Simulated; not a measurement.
## BrHZn, SMILES [ZnH][Br]: a test of scalar relativity, step by step

Program: an electronic-structure code through its Python package.

Run as a notebook:

In [1]:
```python
import dft as az
from ase import Atoms
import numpy as np
```

In [2]:
```python
atoms = Atoms(["Zn", "Br", "H"], positions=[
    (-0.2432, -0.0123, -0.1428),
    (1.611, 0.691, 0.9594),
    (-1.3787, -0.7435, -0.8298),
])
system = az.Crystal.molecule_from_ase(atoms)
```

In [3]:
```python
setup = system.calculation().functional("pbe0").accuracy("high").forces()
# a set contracted for a scalar-relativistic Hamiltonian goes with the relativistic run
sets = {"none": "cc-pVTZ", "scalar": "cc-pVTZ-DK"}
found = {kind: setup.basis(gaussian=basis).pseudopotentials(relativity=kind).run().report for kind, basis in sets.items()}
for kind, each in found.items():
    dipole = 4.803205 * np.linalg.norm(each["charge_distribution"]["dipole_moment_e_ang"])
    print(f"{kind:7s} E = {each['free_energy_ev']:.4f} eV  dipole {dipole:.3f} D  largest force component {np.abs(each['forces_ev_ang']).max():.4f} eV/A")
print(f"relativity lowers the total energy by {found['none']['free_energy_ev'] - found['scalar']['free_energy_ev']:.3f} eV")
```
```text
none    E = -118471.2954 eV  dipole 1.821 D  largest force component 0.5370 eV/A
scalar  E = -119793.0475 eV  dipole 1.811 D  largest force component 0.5115 eV/A
relativity lowers the total energy by 1321.752 eV
```

The total moves by -1321.8 eV, nearly all in the cores, and the dipole from 1.82 to 1.81 D.

The settings weren't tested for convergence. The geometry is a force-field or estimated start, not a minimum of this method. The basis set changes with the Hamiltonian (a set recontracted for scalar relativity), and most of the change in the total lies in the cores. The whole script took 50 s on 1 thread of Arm Neoverse V1 (shared host), peak memory 0.48 GiB.
